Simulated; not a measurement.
# La2LuN3: one candidate of a structure search, part 2 of 4

Aim: relax a trial structure of La2LuN3 and see where it ends.

DFT PBE, scalar-relativistic, plane waves, PAW. The steps go on from the part before.

## Step 3: Rough relaxation on the coarse mesh

input.yaml

```yaml
crystal:
  lattice:
    - [5.65476597, 0.0, 0.0]
    - [-2.82738299, 4.89717099, 0.0]
    - [0.0, 0.0, 4.33917767]
  atoms:
    - { symbol: La, position: [0.33333333, 0.66666667, 0.0] }
    - { symbol: La, position: [0.66666667, 0.33333333, 0.0] }
    - { symbol: Lu, position: [0.0, 0.0, 0.0] }
    - { symbol: "N", position: [0.5, 0.0, 0.5] }
    - { symbol: "N", position: [0.5, 0.5, 0.5] }
    - { symbol: "N", position: [0.0, 0.5, 0.5] }
basis:
  ecutwfc: 420
kpoints:
  mp_grid: { grid: [6, 6, 4] }
hamiltonian:
  xc: pbe
scf:
  occupations: { method: gaussian, width: 0.1 }
  lower_state_search: "off"
output:
  forces: true
  stress: true
  eigenvalues: true
relax:
  adjacent_minimum: "off"
  f_tol: 0.04
  max_steps: 70
  cell: { stress_tol: 0.4 }
```

On the command line:

```sh
$ dft run input.yaml --threads 1 --pin off --max-ram 2560MiB --backend cpu --events-out ev --progress --plain --runs-dir out
```

The log of the run:

```text
Warning: RAYON_NUM_THREADS=1 ignored (pool sized by the plan → 1); use --threads N
Engine: dft, aarch64-unknown-linux-gnu
Pseudopotentials: kind: paw
Pseudopotential: La, paw, valence charge 11, recommended cutoff 420 eV (normal), La.paw
Pseudopotential: Lu, paw, valence charge 25, recommended cutoff 420 eV (normal), Lu.paw
Pseudopotential: N, paw, valence charge 5, recommended cutoff 420 eV (normal), N.paw
Functional definition: PBE
  parameter kappa = 0.804
  parameter beta = 0.06672455060314922
  exchange = pbe_x(kappa = kappa, mu = beta*pi^2/3)
  correlation = pbe_c(beta = beta)
Crystal: 6 atoms, lattice volume = 120.162 Å³
Basis set: ecut = 420 eV, 2343 PW (Γ), exchange–correlation on 80×80×60 points (8 copies of the dense FFT grid, shifted against one another)
Bands: 38, of which v1, the nominal top of the filled ones, is band 31 counted from 1 (30 counted from 0)
Symmetry: 24 space group operations
Space group: P6/mmm (ITA 191), of the structure as read, at distance tolerance 4.9e-5 Å
k-points: 21 of 144
Non-local potential: La, projectors of the file, l = 0: 3, l = 1: 2, l = 2: 2, l = 3: 3
Non-local potential: Lu, projectors of the file, l = 0: 3, l = 1: 2, l = 2: 2, l = 3: 3
Non-local potential: N, projectors of the file, l = 0: 2, l = 1: 2, l = 2: 1
PAW form: soft (Blöchl's): semilocal exchange-correlation on the pseudo side does not see the compensation charge
PAW one-centre angular grid: La, 590 points (default); XC on 64 Gauss nodes
PAW one-centre angular grid: Lu, 590 points (default); XC on 64 Gauss nodes
PAW one-centre angular grid: N, 110 points (default); XC on 64 Gauss nodes
Initial density: superposition of atomic densities (neutral atoms: chi_scale 0, normalization atom), corrected by the library's trained network
Initial wavefunctions: pseudopotential atomic-orbital guess
Functional: x = pbe(κ = 0.804, μ = 0.2195149727645171), c = pbe(β = 0.06672455060314922)
SCF iter   1: F=—  HF=-28380.129122 eV  |F-HF|=—  |Δ(HF+E_count)|=         —  Δρ=8.58e-3  dr2=4.23e-2  ethr=1.77e-3  ⟨swp⟩=8.0  Hψ=3728  notcnv=0
preconditioner: auto → Kerker (q_TF=auto, 2.443 Å⁻¹)  [metal: Δε(μ)=0.029 eV  Ē_g=8.872 eV  σ=0.100 eV  W_gap=0.16  n_scr=26 (ndim 8)  ℏωp=24.0 eV  f_vac=0.000  D(μ)=5.89/eV (n_scr^D=58)]
SCF iter   2: F=—  HF=-28380.121769 eV  |F-HF|=—  |Δ(HF+E_count)|=   7.35e-3  Δρ=4.15e-3  dr2=1.26e-2  ethr=6.83e-5  ⟨swp⟩=2.3  Hψ=1630  notcnv=0  defer=1
SCF iter   3: F=—  HF=-28380.119930 eV  |F-HF|=—  |Δ(HF+E_count)|=   1.84e-3  Δρ=2.30e-3  dr2=4.83e-3  ethr=2.03e-5  ⟨swp⟩=2.3  Hψ=1462  notcnv=0  defer=2
SCF iter   4: F=—  HF=-28380.118594 eV  |F-HF|=—  |Δ(HF+E_count)|=   1.34e-3  Δρ=8.41e-4  dr2=5.54e-4  ethr=7.79e-6  ⟨swp⟩=2.1  Hψ=1570  notcnv=0  defer=5
SCF iter   5: F=—  HF=-28380.118658 eV  |F-HF|=—  |Δ(HF+E_count)|=   6.36e-5  Δρ=2.65e-4  dr2=8.51e-5  ethr=8.94e-7  ⟨swp⟩=2.1  Hψ=1330  notcnv=0  defer=5
SCF iter   6: F=—  HF=-28380.118666 eV  |F-HF|=—  |Δ(HF+E_count)|=   8.38e-6  Δρ=5.05e-5  dr2=3.10e-6  ethr=1.37e-7  ⟨swp⟩=2.0  Hψ=1159  notcnv=0  defer=5
SCF iter   7: F=—  HF=-28380.118668 eV  |F-HF|=—  |Δ(HF+E_count)|=   1.81e-6  Δρ=2.22e-5  dr2=4.10e-7  ethr=5.00e-9  ⟨swp⟩=2.8  Hψ=1520  notcnv=0  defer=5
SCF iter   8: F=-28380.118668 eV  HF=-28380.118668 eV  |F-HF|=5.66e-9  |Δ(HF+E_count)|=   1.40e-7  Δρ=8.31e-6  dr2=6.14e-8  ethr=1.61e-10  ⟨swp⟩=12.0  Hψ=4841  notcnv=0
SCF 1 converged in 8 iterations: F = -28380.118668 eV  dr2 = 6.14e-8
relax step   1: F+E_penalty+E_count = -28380.11866779 eV  Δ(F+E_penalty+E_count) = +0.000e0 eV  max|allowed force component| = 4.356e-17 eV/Å  Δτ_max = 0.0000 Å  P = -5.474 GPa  Ω = 120.162 Å³  (8 SCF iters, dr2 threshold 1.00e-7 eV, accepted)
Crystal: 6 atoms, lattice volume = 117.255 Å³
Basis set: ecut = 420 eV, 2293 PW (Γ), exchange–correlation on 80×80×60 points (8 copies of the dense FFT grid, shifted against one another)
Initial density: handed on by an earlier stage of this run
Initial wavefunctions: those handed on with the density
iter 1 solved again at ethr=2.64e-3 eV; its pass at ethr=3.10e-3 eV (dr2=1.63e0 eV) is discarded
SCF iter   1: F=—  HF=-28381.657264 eV  |F-HF|=—  |Δ(HF+E_count)|=         —  Δρ=2.61e-2  dr2=1.64e0  ethr=2.64e-3  ⟨swp⟩=1.8  Hψ=6115  notcnv=0
preconditioner: auto → Kerker (q_TF=auto, 2.453 Å⁻¹)  [metal: Δε(μ)=0.010 eV  Ē_g=8.967 eV  σ=0.100 eV  W_gap=0.06  n_scr=26 (ndim 8)  ℏωp=24.2 eV  f_vac=0.000  D(μ)=9.21/eV (n_scr^D=118)]
SCF iter   2: F=—  HF=-28381.495065 eV  |F-HF|=—  |Δ(HF+E_count)|=   1.62e-1  Δρ=1.07e-2  dr2=3.51e-1  ethr=2.64e-3  ⟨swp⟩=2.6  Hψ=1334  notcnv=0
SCF iter   3: F=—  HF=-28381.468228 eV  |F-HF|=—  |Δ(HF+E_count)|=   2.68e-2  Δρ=3.23e-3  dr2=1.02e-2  ethr=5.66e-4  ⟨swp⟩=4.0  Hψ=1560  notcnv=0  defer=14
SCF iter   4: F=—  HF=-28381.464664 eV  |F-HF|=—  |Δ(HF+E_count)|=   3.56e-3  Δρ=1.70e-3  dr2=4.63e-3  ethr=1.64e-5  ⟨swp⟩=3.0  Hψ=1875  notcnv=0  defer=14
SCF iter   5: F=—  HF=-28381.463445 eV  |F-HF|=—  |Δ(HF+E_count)|=   1.22e-3  Δρ=1.11e-3  dr2=2.62e-3  ethr=7.47e-6  ⟨swp⟩=3.2  Hψ=1847  notcnv=0  defer=12
SCF iter   6: F=—  HF=-28381.463187 eV  |F-HF|=—  |Δ(HF+E_count)|=   2.58e-4  Δρ=6.19e-4  dr2=5.80e-4  ethr=4.23e-6  ⟨swp⟩=2.0  Hψ=1136  notcnv=0  defer=12
SCF iter   7: F=—  HF=-28381.463161 eV  |F-HF|=—  |Δ(HF+E_count)|=   2.61e-5  Δρ=2.10e-4  dr2=7.41e-5  ethr=9.36e-7  ⟨swp⟩=2.3  Hψ=1354  notcnv=0  defer=13
SCF iter   8: F=—  HF=-28381.463154 eV  |F-HF|=—  |Δ(HF+E_count)|=   7.20e-6  Δρ=6.32e-5  dr2=6.63e-6  ethr=1.20e-7  ⟨swp⟩=2.3  Hψ=1350  notcnv=0  defer=13
SCF iter   9: F=—  HF=-28381.463154 eV  |F-HF|=—  |Δ(HF+E_count)|=   2.14e-7  Δρ=2.17e-5  dr2=9.68e-7  ethr=1.07e-8  ⟨swp⟩=2.6  Hψ=1504  notcnv=0  defer=13
SCF iter  10: F=-28381.463154 eV  HF=-28381.463154 eV  |F-HF|=6.00e-9  |Δ(HF+E_count)|=   8.98e-8  Δρ=8.23e-6  dr2=6.39e-8  ethr=9.68e-10  ⟨swp⟩=15.3  Hψ=6204  notcnv=0
SCF 2 converged in 10 iterations: F = -28381.463154 eV  dr2 = 6.39e-8
relax step   2: F+E_penalty+E_count = -28381.46315350 eV  Δ(F+E_penalty+E_count) = -1.344e0 eV  max|allowed force component| = 3.007e-17 eV/Å  Δτ_max = 0.0000 Å  P = -2.982 GPa  Ω = 117.255 Å³  energy of the carried Pulay correction = +5.121e-3 eV  (10 SCF iters, dr2 threshold 6.00e-7 eV, accepted)
Crystal: 6 atoms, lattice volume = 115.520 Å³
Basis set: ecut = 420 eV, 2257 PW (Γ), exchange–correlation on 80×80×60 points (8 copies of the dense FFT grid, shifted against one another)
SCF iter   1: F=—  HF=-28383.053595 eV  |F-HF|=—  |Δ(HF+E_count)|=         —  Δρ=3.43e-2  dr2=2.54e0  ethr=3.10e-3  ⟨swp⟩=17.4  Hψ=5590  notcnv=0
preconditioner: auto → Kerker (q_TF=auto, 2.460 Å⁻¹)  [metal: Δε(μ)=0.011 eV  Ē_g=9.048 eV  σ=0.100 eV  W_gap=0.06  n_scr=26 (ndim 8)  ℏωp=24.4 eV  f_vac=0.000  D(μ)=7.12/eV (n_scr^D=70)]
SCF iter   2: F=—  HF=-28382.797676 eV  |F-HF|=—  |Δ(HF+E_count)|=   2.56e-1  Δρ=1.24e-2  dr2=4.26e-1  ethr=3.10e-3  ⟨swp⟩=3.0  Hψ=1504  notcnv=0  defer=17
SCF iter   3: F=—  HF=-28382.768252 eV  |F-HF|=—  |Δ(HF+E_count)|=   2.94e-2  Δρ=4.94e-3  dr2=2.70e-2  ethr=6.87e-4  ⟨swp⟩=4.1  Hψ=1580  notcnv=0  defer=26
SCF iter   4: F=—  HF=-28382.755751 eV  |F-HF|=—  |Δ(HF+E_count)|=   1.25e-2  Δρ=2.67e-3  dr2=8.09e-3  ethr=4.35e-5  ⟨swp⟩=3.0  Hψ=2339  notcnv=0  defer=25
SCF iter   5: F=—  HF=-28382.753900 eV  |F-HF|=—  |Δ(HF+E_count)|=   1.85e-3  Δρ=1.41e-3  dr2=4.46e-3  ethr=1.30e-5  ⟨swp⟩=2.9  Hψ=1638  notcnv=0  defer=25
SCF iter   6: F=—  HF=-28382.753405 eV  |F-HF|=—  |Δ(HF+E_count)|=   4.95e-4  Δρ=3.13e-4  dr2=1.88e-4  ethr=7.19e-6  ⟨swp⟩=2.6  Hψ=1376  notcnv=0  defer=25
SCF iter   7: F=—  HF=-28382.753389 eV  |F-HF|=—  |Δ(HF+E_count)|=   1.61e-5  Δρ=2.01e-4  dr2=6.49e-5  ethr=3.03e-7  ⟨swp⟩=2.8  Hψ=1680  notcnv=0  defer=25
SCF iter   8: F=—  HF=-28382.753385 eV  |F-HF|=—  |Δ(HF+E_count)|=   4.01e-6  Δρ=2.84e-5  dr2=2.47e-6  ethr=1.05e-7  ⟨swp⟩=2.7  Hψ=1470  notcnv=0  defer=25
SCF iter   9: F=—  HF=-28382.753385 eV  |F-HF|=—  |Δ(HF+E_count)|=   5.72e-7  Δρ=2.06e-5  dr2=6.31e-7  ethr=9.68e-10  ⟨swp⟩=19.0  Hψ=7012  notcnv=0
SCF iter  10: F=-28382.753385 eV  HF=-28382.753385 eV  |F-HF|=7.99e-9  |Δ(HF+E_count)|=   8.04e-8  Δρ=2.68e-6  dr2=1.41e-8  ethr=9.68e-10  ⟨swp⟩=8.8  Hψ=4499  notcnv=0
the search or the solves at the SCF's close seem to have found levels that the self-consistency loop had missed (the run counts 1). By its estimate they hold under 1e-12 electrons; where the run keeps them, the occupations were computed again with them
SCF 3 converged in 10 iterations: F = -28382.753385 eV  dr2 = 1.41e-8
relax step   3: F+E_penalty+E_count = -28382.75338460 eV  Δ(F+E_penalty+E_count) = -1.290e0 eV  max|allowed force component| = 1.812e-17 eV/Å  Δτ_max = 0.0000 Å  P = -1.150 GPa  Ω = 115.520 Å³  energy of the carried Pulay correction = +8.550e-3 eV  (10 SCF iters, dr2 threshold 6.00e-7 eV, accepted)
[... from here on, the SCF cycles and remarks between the steps are left out ...]
relax step   4: F+E_penalty+E_count = -28384.02738581 eV  Δ(F+E_penalty+E_count) = -1.274e0 eV  max|allowed force component| = 2.313e-18 eV/Å  Δτ_max = 0.0000 Å  P = +0.808 GPa  Ω = 114.761 Å³  energy of the carried Pulay correction = +1.055e-2 eV  (10 SCF iters, dr2 threshold 6.00e-7 eV, accepted)
relax step   5: F+E_penalty+E_count = -28384.95831923 eV  Δ(F+E_penalty+E_count) = -9.309e-1 eV  max|allowed force component| = 5.927e-18 eV/Å  Δτ_max = 0.0000 Å  P = +1.270 GPa  Ω = 114.404 Å³  energy of the carried Pulay correction = +1.194e-2 eV  (10 SCF iters, dr2 threshold 6.00e-7 eV, accepted)
relax step   6: F+E_penalty+E_count = -28385.17548062 eV  Δ(F+E_penalty+E_count) = -2.172e-1 eV  max|allowed force component| = 6.264e-18 eV/Å  Δτ_max = 0.0000 Å  P = +3.729 GPa  Ω = 114.798 Å³  energy of the carried Pulay correction = +1.221e-2 eV  (9 SCF iters, dr2 threshold 6.00e-7 eV, accepted)
relax step   7: F+E_penalty+E_count = -28385.23026206 eV  Δ(F+E_penalty+E_count) = -5.478e-2 eV  max|allowed force component| = 7.903e-18 eV/Å  Δτ_max = 0.0000 Å  P = -1.220 GPa  Ω = 120.025 Å³  energy of the carried Pulay correction = +4.071e-3 eV  (8 SCF iters, dr2 threshold 6.00e-7 eV, accepted)
relax step   8: F+E_penalty+E_count = -28385.23915257 eV  Δ(F+E_penalty+E_count) = -8.891e-3 eV  max|allowed force component| = 1.031e-17 eV/Å  Δτ_max = 0.0000 Å  P = +0.103 GPa  Ω = 118.228 Å³  energy of the carried Pulay correction = +6.754e-3 eV  (9 SCF iters, dr2 threshold 6.00e-7 eV, accepted)
relax step   9: F+E_penalty+E_count = -28385.34337557 eV  Δ(F+E_penalty+E_count) = -1.042e-1 eV  max|allowed force component| = 9.734e-18 eV/Å  Δτ_max = 0.0000 Å  P = +1.041 GPa  Ω = 118.228 Å³  stress off target by 1.61e0 GPa  SCF on the basis re-selected at this cell (its energy is not comparable with the rows above)  (7 SCF iters)
relax step  10: F+E_penalty+E_count = -28385.35230298 eV  Δ(F+E_penalty+E_count) = -8.927e-3 eV  max|allowed force component| = 1.016e-17 eV/Å  Δτ_max = 0.0000 Å  P = +0.145 GPa  Ω = 119.931 Å³  energy of the carried Pulay correction = -2.441e-3 eV  (8 SCF iters, dr2 threshold 6.00e-7 eV, accepted)
iter 1 solved again at ethr=8.80e-7 eV; its pass at ethr=3.10e-3 eV (dr2=5.46e-4 eV) is discarded
SCF iter   1: F=—  HF=-28385.355025 eV  |F-HF|=—  |Δ(HF+E_count)|=         —  Δρ=7.85e-5  dr2=1.48e-6  ethr=8.80e-7  ⟨swp⟩=3.6  Hψ=6588  notcnv=0
eigensolver tolerance schedule: the retry pair's looser diagonalisation over-reported the residual by 368.83 of it (diagonalisation noise at 0.12 of the residual, at the tolerance the schedule requests for it); recorded, not acted on — ethr = c·dr2/N_el stays at c = 1.0e-1
preconditioner: auto → Kerker (q_TF=auto, 2.444 Å⁻¹)  [metal: Δε(μ)=0.048 eV  Ē_g=9.024 eV  σ=0.100 eV  W_gap=0.26  n_scr=32 (ndim 8)  ℏωp=24.0 eV  f_vac=0.000  D(μ)=6.42/eV (n_scr^D=68)]
SCF iter   2: F=—  HF=-28385.355114 eV  |F-HF|=—  |Δ(HF+E_count)|=   8.91e-5  Δρ=4.03e-5  dr2=2.50e-7  ethr=2.38e-9  ⟨swp⟩=3.0  Hψ=2034  notcnv=0
SCF iter   3: F=—  HF=-28385.355119 eV  |F-HF|=—  |Δ(HF+E_count)|=   5.13e-6  Δρ=1.22e-5  dr2=5.01e-8  ethr=4.03e-10  ⟨swp⟩=3.0  Hψ=1660  notcnv=0
SCF iter   4: F=—  HF=-28385.355119 eV  |F-HF|=—  |Δ(HF+E_count)|=   2.77e-7  Δρ=4.74e-6  dr2=9.71e-9  ethr=8.08e-11  ⟨swp⟩=3.0  Hψ=1786  notcnv=0
iter 5 did not close the SCF: its close was put off for the readings that it lacked (scf_convergence_deferred on its scf_iter line)
SCF iter   5: F=-28385.355119 eV  HF=-28385.355119 eV  |F-HF|=3.82e-10  |Δ(HF+E_count)|=   3.65e-8  Δρ=9.24e-7  dr2=1.27e-9  ethr=1.57e-11  ⟨swp⟩=2.2  Hψ=1459  notcnv=0
SCF iter   6: F=-28385.355119 eV  HF=-28385.355119 eV  |F-HF|=2.55e-11  |Δ(HF+E_count)|=  2.91e-11  Δρ=2.68e-7  dr2=1.51e-10  ethr=2.05e-12  ⟨swp⟩=5.3  Hψ=4140  notcnv=0
SCF 11 converged in 6 iterations: F = -28385.355119 eV  dr2 = 1.51e-10
relax step  11: F+E_penalty+E_count = -28385.35511910 eV  Δ(F+E_penalty+E_count) = -2.816e-3 eV  max|allowed force component| = 1.019e-17 eV/Å  Δτ_max = 0.0000 Å  P = +0.179 GPa  Ω = 119.931 Å³  stress off target by 2.85e-1 GPa  SCF on the basis re-selected at this cell (its energy is not comparable with the rows above)  (6 SCF iters)
basis re-selected at this cell: Δ(F+E_penalty+E_count) = -2.816e-3 eV, ΔP = +0.034 GPa vs the last step (what re-selecting the basis moved, of the pressure what is left beyond the Pulay correction that the steps carried, after the strain that the cell walked since its last selection, with what the two solves' SCF thresholds leave and, on support functions, any second-order correction that the steps lacked; it is no measure of the basis error at this ecutwfc). This SCF's stress stands 2.85e-1 GPa from its target on what of the cell is left free (relax.cell.stress_tol is 4.00e-1 GPa) and its largest allowed force component is 1.02e-17 eV/Å (relax.f_tol is 4.00e-2 eV/Å): within both
SCF converged after 6 iterations
Free energy (F): -28385.355119 eV
Harris-Foulkes:  -28385.355119 eV  (|F-HF|=2.55e-11)
Internal energy: -28385.323017 eV  (E = F + TS)
E sigma→0 (E₀):  -28385.339068 eV
Entropy (-TS):   -0.032102 eV (-5.350 meV/atom)
Fermi energy:    10.696311 eV
--- Per-component energies (eV) ---
  E_band       = -105.630043
  E_kinetic    = 1181.028384
  E_local      = -8727.818366  (includes V_loc(G=0)·N_el)
  E_nonlocal   = 909.127926
  E_hartree    = 3569.564822
  E_xc         = -674.422375
  E_vxc        = -778.776447  (∫ρ·V_xc dr)
  E_paw        = -18587.061596  (= ΣΔE_a)
  E_vpaw       = 171.677730  (= ΣTr[D̂ρ^β])
  E_aug_tail   = 0.000313  (compensation charges beyond the density's cutoff)
  E_ewald      = -6055.742126
  E_smearing   = -0.032102  (= −TS)
  E_closure    = 0.000000  (closes the sum)
  Σ components = -28385.355119   (vs F -28385.355119, Δ=0.00e0)
--- Forces (eV/Å), atoms counted from 1 ---
  atom   1  La    -0.00000000     0.00000000     0.00000000
  atom   2  La     0.00000000    -0.00000000    -0.00000000
  atom   3  Lu    -0.00000000    -0.00000000     0.00000000
  atom   4  N      0.00000000     0.00000000     0.00000000
  atom   5  N     -0.00000000    -0.00000000     0.00000000
  atom   6  N      0.00000000     0.00000000     0.00000000
  max |Σ_I F_I| component: 1.73e-18 eV/Å
--- Stress (GPa, compression-positive) ---
        0.285317      -0.000000       0.000000
       -0.000000       0.285317       0.000000
        0.000000       0.000000      -0.033117
  P = ⅓ Tr σ = 0.1792 GPa (1.792 kbar)
--- Band table (eV; the first three rows and the last of 21) ---
  k-point 0: bands = ["-47.3659", "-19.6977", "-19.5343", "-18.0275", "-18.0275", "-17.6853", "-5.0629", "-5.0629", "-3.4378", "-3.4378", "-2.6660", "-2.3640", "-1.4104", "0.8200", "0.8200", "3.9254", "3.9261", "3.9450", "3.9450", "3.9582", "3.9582", "4.0009", "7.9005", "7.9451", "8.3421", "8.3421", "9.3241", "9.3241", "10.4331", "10.5568", "10.6005", "10.6005", "11.1426", "11.9787", "11.9787", "13.3704", "14.0034", "14.0034"]
  k-point 1: bands = ["-47.3588", "-19.5612", "-19.4113", "-18.0115", "-18.0115", "-17.8494", "-4.6842", "-4.5716", "-4.5716", "-3.5638", "-3.2397", "-3.2397", "-0.1543", "-0.1543", "0.3750", "3.9264", "3.9274", "3.9525", "3.9525", "3.9646", "3.9646", "3.9662", "8.2531", "8.2531", "8.6227", "9.4732", "9.4732", "9.7087", "9.7087", "9.9064", "10.1744", "10.7166", "11.9683", "12.2828", "12.2828", "13.0231", "13.0231", "14.4266"]
  k-point 2: bands = ["-47.3518", "-19.4174", "-19.2825", "-18.0086", "-17.9954", "-17.9954", "-5.7992", "-4.5298", "-3.7932", "-3.7932", "-3.0247", "-3.0247", "-1.3709", "-1.3709", "1.3672", "3.9273", "3.9286", "3.9405", "3.9466", "3.9466", "3.9860", "3.9860", "7.6206", "7.6206", "7.8474", "9.7164", "9.7164", "9.7360", "9.7360", "11.0549", "11.5848", "11.9067", "12.5228", "12.5228", "12.6607", "12.6607", "12.9585", "13.2778"]
  k-point 20: bands = ["-47.3518", "-19.3521", "-19.3521", "-18.0085", "-17.9934", "-17.9934", "-5.2926", "-5.2926", "-3.8694", "-3.4184", "-3.4184", "-2.9382", "-1.3819", "0.0211", "0.0211", "3.9282", "3.9286", "3.9394", "3.9446", "3.9446", "3.9860", "3.9860", "8.6698", "8.6725", "8.8915", "8.8915", "9.2499", "9.2499", "9.3500", "10.3792", "10.3792", "10.9589", "11.8689", "11.8689", "12.4270", "12.4270", "14.2908", "14.2908"]
--- Relaxed structure (9 steps of the walk, 9 accepted, 2 SCFs on fresh bases) ---
  F+E_penalty+E_count = -28385.35511910 eV   max|allowed force component| = 1.019e-17 eV/Å   (the final SCF, on the basis selected at the relaxed cell)
  cell:  # Å, volume = 119.9308 Å³
    - [6.4363832359598865, 3.2857658823626046e-9, -8.276193012445089e-34]
    - [-3.2181916208255004, 5.574071389190669, 6.049401415581872e-34]
    - [-6.3507264633114775e-34, 1.6935270568830605e-34, 3.3428453448971047]
  atoms:
    - { symbol: La, position: [0.33333333333333337, 0.6666666666666667, -1.6036588260553174e-50] }
    - { symbol: La, position: [0.6666666666666666, 0.33333333333333337, -2.1382117680737565e-50] }
    - { symbol: Lu, position: [6.447450819861685e-35, -2.2599598781523583e-35, 0.0] }
    - { symbol: N, position: [0.5, -1.5191113832073176e-35, 0.5] }
    - { symbol: N, position: [0.5000000000000001, 0.5000000000000001, 0.5] }
    - { symbol: N, position: [5.551115123125783e-17, 0.5000000000000001, 0.5] }
```

It took 3.7 min on 1 thread of Arm Neoverse N1, shared host; peak memory 0.45 GiB.

Step by step:

```csv
step,energy from step 1 (eV/cell),largest force component (eV/Å),pressure (GPa),volume (Å³)
1,0.0000,0.0000,-5.47,120.16
2,-1.3445,0.0000,-2.98,117.25
3,-2.6347,0.0000,-1.15,115.52
4,-3.9087,0.0000,0.81,114.76
5,-4.8397,0.0000,1.27,114.40
6,-5.0568,0.0000,3.73,114.80
7,-5.1116,0.0000,-1.22,120.03
8,-5.1205,0.0000,0.10,118.23
9,-5.2247,0.0000,1.04,118.23
10,-5.2336,0.0000,0.15,119.93
11,-5.2365,0.0000,0.18,119.93
```

Step 1 is the start. Steps 9, 11 each repeat the geometry before them on a plane-wave basis chosen anew, so the energy can jump there without any move.

|  | before | after | change |
| --- | --- | --- | --- |
| a (Å) | 5.655 | 6.436 | +13.8 % |
| b (Å) | 5.655 | 6.436 | +13.8 % |
| c (Å) | 4.339 | 3.343 | -23.0 % |
| volume (Å³/atom) | 20.03 | 19.99 | -0.2 % |
| shortest distance (Å) | 2.715 | 2.499 | -8.0 % |
| space group (0.01 Å) | P6/mmm | P6/mmm | same |

Forces and stress were held to the start's 24 operations: a distortion of lower symmetry was not tested.

(Part 2 of 4 ends here.)
